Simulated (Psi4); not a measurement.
# C2H6AlCl (SMILES [CH3][Al]([CH3])[Cl]) at 3 levels

Aim: a comparison of 3 runs (B3LYP/cc-pVDZ, CAM-B3LYP/cc-pVDZ, wB97X/cc-pVDZ) of C2H6AlCl. 

The calculation is run with Psi4 1.11.

2 further runs of the same task are left out: 2 set aside as unsound or not needed.

**1. Starting point**

The species is C2H6AlCl (10 atoms), meant as a singlet with charge 0. SMILES: `[CH3][Al]([CH3])[Cl]`. The Al2–Cl4 distance was set to 2.748 Å, away from the relaxed value.

Bond lengths: C1–Al2 1.942 Å, Al2–C3 1.942 Å, C1–H5 1.092 Å, C1–H6 1.095 Å, C1–H7 1.095 Å, C3–H8 1.095 Å, C3–H9 1.093 Å, C3–H10 1.094 Å. Some angles: C1–Al2–C3 125.8°, Al2–C1–H5 112.5°, Al2–C1–H6 110.7°, Al2–C1–H7 110.7°, Al2–C3–H8 110.7°, Al2–C3–H9 112.6°, Al2–C3–H10 110.7°, H5–C1–H6 108.1°, H5–C1–H7 108.1°, H6–C1–H7 106.4°.

**2. The energy at B3LYP/cc-pVDZ (run 1)**

Input file c2h6alcl.xyz:

```xyz
10
C2H6AlCl
C     -0.259709     1.835664    -0.661311
Al     0.005691     0.030864     0.005489
C      1.000191    -0.454736     1.601389
Cl    -1.112300    -2.038200    -1.415400
H     -0.863409     1.861264    -1.570411
H     -0.752209     2.458864     0.092489
H      0.701791     2.313064    -0.878111
H      0.360391    -0.993736     2.307189
H      1.416691     0.414164     2.116689
H      1.824891    -1.130036     1.353089
```

Input file calc.py:

```python
import psi4

psi4.set_memory('1600 MB')
psi4.set_num_threads(1)
psi4.core.set_output_file('run.log', False)

with open('c2h6alcl.xyz') as f:
    atoms = ''.join(f.readlines()[2:])
geom = psi4.geometry('0 1\n' + atoms + 'symmetry c1\nno_reorient\nno_com')

psi4.set_options({
    'puream': True,
    'e_convergence': 1e-09,
    'd_convergence': 1e-08,
    'scf_type': 'pk',
    'dft_radial_points': 99,
    'dft_spherical_points': 590,
})

energy_value = psi4.energy("b3lyp/cc-pVDZ", molecule=geom)
print(f'b3lyp/cc-pVDZ energy: {energy_value:.10f} Eh')
```

Started as:

```console
$ python calc.py
```

run.log:

```text
[...]
  Running in c1 symmetry.
[...]
  Nuclear repulsion =  171.000508530335168
[...]
  Multiplicity = 1
[...]
  Nalpha       = 24
  Nbeta        = 24
[...]
    Number of basis functions: 94
[...]
   @RKS iter   1:  -782.00127870411120   -3.66776e-01   1.05969e-02 DIIS/ADIIS
[...]
   @RKS iter  11:  -782.53459152733785   -7.27596e-12   5.13048e-09 DIIS
[...]
  @RKS Final Energy:  -782.53459152733785
   => Energetics <=
    Nuclear Repulsion Energy =            171.0005085303351677
    One-Electron Energy =               -1419.4460150789727777
    Two-Electron Energy =                 514.3007499052889671
    DFT Exchange-Correlation Energy =     -48.3898348839891099
    Empirical Dispersion Energy =           0.0000000000000000
    VV10 Nonlocal Energy =                  0.0000000000000000
    Total Energy =                       -782.5345915273378523
[...]
 Multipole Moments:
 ------------------------------------------------------------------------------------
     Multipole            Electronic (a.u.)      Nuclear  (a.u.)        Total (a.u.)
 ------------------------------------------------------------------------------------
 L = 1.  Multiply by 2.5417464519 to convert [e a0] to [Debye]
 Dipole X            :         22.9833153          -22.1175039            0.8658114
 Dipole Y            :         41.3560559          -39.7579782            1.5980777
 Dipole Z            :         29.3123468          -28.2117988            1.1005480
 Magnitude           :                                                    2.1247794
[...]
```

Standard output:

```text
b3lyp/cc-pVDZ energy: -782.5345915273 Eh
```

It took 31 s on 1 thread of Intel Xeon 6975P-C (Granite Rapids), shared host; peak memory 0.86 GiB.

**3. Energy and forces at CAM-B3LYP/cc-pVDZ (run 2)**

Input file calc.dat:

```
memory 1600 mb

molecule molecule1 {
  0 1
  C     -0.49077888     3.46890222    -1.24969667
  Al     0.01075443     0.05832451     0.01037271
  C      1.89008706    -0.85932650     3.02618663
  Cl    -2.10194237    -3.85163979    -2.67471836
  H     -1.63160654     3.51727921    -2.96764669
  H     -1.42146900     4.64657954     0.17477888
  H      1.32619279     4.37105747    -1.65938930
  H      0.68104029    -1.87788888     4.35995533
  H      2.67715799     0.78265653     3.99996250
  H      3.44854420    -2.13545855     2.55696763
  units au
  symmetry c1
  no_reorient
  no_com
}

set globals {
  basis cc-pVDZ
  puream true
  e_convergence 1e-09
  d_convergence 1e-08
  scf_type pk
  dft_radial_points 99
  dft_spherical_points 590
}

energy_value, wavefunction = gradient("cam-b3lyp", return_wfn=True)
```

Started as:

```console
$ psi4 -n 1 calc.dat calc.out
```

calc.out:

```text
[...]
  Running in c1 symmetry.
[...]
  Nuclear repulsion =  171.000508525351080
[...]
  Multiplicity = 1
[...]
  Nalpha       = 24
  Nbeta        = 24
[...]
    Number of basis functions: 94
[...]
   @RKS iter   1:  -782.08828195234196   -6.57915e-01   8.78609e-03 ADIIS/DIIS
[...]
   @RKS iter  11:  -782.45434658038278   -8.98126e-12   7.46477e-09 DIIS
[...]
  @RKS Final Energy:  -782.45434658038278
   => Energetics <=
    Nuclear Repulsion Energy =            171.0005085253510799
    One-Electron Energy =               -1419.3913060800359744
    Two-Electron Energy =                 511.0219541675608639
    DFT Exchange-Correlation Energy =     -45.0855031932587877
    Empirical Dispersion Energy =           0.0000000000000000
    VV10 Nonlocal Energy =                  0.0000000000000000
    Total Energy =                       -782.4543465803828894
[...]
  -Total Gradient:
     Atom            X                  Y                   Z
    ------   -----------------  -----------------  -----------------
       1        0.003137695321     0.006015613017     0.003982784251
       2        0.017383338341     0.032447839201     0.022063670895
       3        0.003500971455     0.005687447477     0.004461764735
       4       -0.022628740019    -0.041972174519    -0.028745054436
       5        0.002939259753    -0.000860551415     0.004548467627
       6        0.002880175698    -0.001195168454    -0.004851396921
       7       -0.005644369845    -0.000351505846     0.000882456336
       8        0.003102403868     0.002877942590    -0.003150111251
       9       -0.000901520698    -0.006197404170    -0.000490324935
      10       -0.003765833345     0.003548424926     0.001302957484
[...]
```

Wall time 74 s (1 thread of Intel Xeon 6975P-C (Granite Rapids), shared host); peak memory 0.95 GiB.

**4. Energy and gradient at wB97X/cc-pVDZ (run 3)**

Input file job.json:

```json
{
  "schema_name": "qcschema_input",
  "schema_version": 1,
  "molecule": {
    "schema_name": "qcschema_molecule",
    "schema_version": 2,
    "symbols": ["C", "Al", "C", "Cl", "H", "H", "H", "H", "H", "H"],
    "geometry": [-0.49077888, 3.46890222, -1.24969667, 0.01075443, 0.05832451, 0.01037271, 1.89008706, -0.8593265, 3.02618663, -2.10194237, -3.85163979, -2.67471836, -1.63160654, 3.51727921, -2.96764669, -1.421469, 4.64657954, 0.17477888, 1.32619279, 4.37105747, -1.6593893, 0.68104029, -1.87788888, 4.35995533, 2.67715799, 0.78265653, 3.9999625, 3.4485442, -2.13545855, 2.55696763],
    "molecular_charge": 0,
    "molecular_multiplicity": 1,
    "fix_symmetry": "c1"
  },
  "driver": "gradient",
  "model": {
    "method": "wb97x",
    "basis": "cc-pVDZ"
  },
  "keywords": {
    "reference": "rks",
    "puream": true,
    "e_convergence": 1e-09,
    "d_convergence": 1e-08,
    "scf_type": "pk",
    "dft_radial_points": 99,
    "dft_spherical_points": 590,
    "scf_properties": ["WIBERG_LOWDIN_INDICES", "MAYER_INDICES", "LOWDIN_CHARGES"]
  }
}
```

Started as:

```console
$ psi4 --qcschema job.json -n 1 --memory 1600MB
```

stdout:

```text
[...]
  Running in c1 symmetry.
[...]
  Nuclear repulsion =  171.000508525351080
[...]
  Multiplicity = 1
[...]
  Nalpha       = 24
  Nbeta        = 24
[...]
    Number of basis functions: 94
[...]
   @RKS iter   1:  -782.19859443884047   -8.56198e-01   7.34178e-03 ADIIS/DIIS
[...]
   @RKS iter  12:  -782.46404344217581   -1.81899e-12   2.25991e-09 DIIS
[...]
  @RKS Final Energy:  -782.46404344217581
   => Energetics <=
    Nuclear Repulsion Energy =            171.0005085253510799
    One-Electron Energy =               -1419.3673566291465704
    Two-Electron Energy =                 510.2847608395404109
    DFT Exchange-Correlation Energy =     -44.3819561779207277
    Empirical Dispersion Energy =           0.0000000000000000
    VV10 Nonlocal Energy =                  0.0000000000000000
    Total Energy =                       -782.4640434421758073
[...]
  -Total Gradient:
     Atom            X                  Y                   Z
    ------   -----------------  -----------------  -----------------
       1        0.003094520244     0.006544786074     0.003854217386
       2        0.017399519637     0.032481415220     0.022083595664
       3        0.003844221779     0.005890612354     0.004957303600
       4       -0.022890064617    -0.042461580503    -0.029076565238
       5        0.003138275233    -0.001015895966     0.004872910835
       6        0.002929017395    -0.001289678975    -0.004846913537
       7       -0.005667737842    -0.000439215423     0.000939939312
       8        0.003111049317     0.002991873227    -0.003349586470
       9       -0.000968048701    -0.006294003262    -0.000578486699
      10       -0.003936832788     0.003679556036     0.001220013823
[...]
```

Wall time 67 s (1 thread of Intel Xeon 6975P-C (Granite Rapids), shared host); peak memory 0.94 GiB.

**5. Overview of the runs**

```tsv
run	level	task	properties	energy (Eh)	dipole moment (D)	HOMO energy (eV)	LUMO energy (eV)	wall time
1	B3LYP/cc-pVDZ	energy	–	-782.534592	5.40	-7.02	-1.58	31 s
2	CAM-B3LYP/cc-pVDZ	gradient	–	-782.454347	5.55	-8.65	-0.44	74 s
3	wB97X/cc-pVDZ	gradient	(wiberg, mayer, lowdin)	-782.464043	5.75	-9.75	0.51	67 s
```

**6. What came out**

| quantity | value |
| --- | --- |
| run 3: total energy | -782.46404 Eh |
| run 3: dipole moment | 5.75 D |
| run 3: HOMO energy | -9.75 eV |
| run 3: LUMO energy | 0.51 eV |
| run 3: HOMO–LUMO gap | 10.25 eV |
| run 3: largest force on an atom | 2.896 eV/Å |

What this shows: The dipole moment (its size) runs from 5.40 D (B3LYP/cc-pVDZ) to 5.75 D (wB97X/cc-pVDZ). The HOMO–LUMO gap runs from 5.44 eV (B3LYP/cc-pVDZ) to 10.25 eV (wB97X/cc-pVDZ). Totals of different functionals can't be ranked against each other. All runs together took 2.9 min, the longest 74 s.
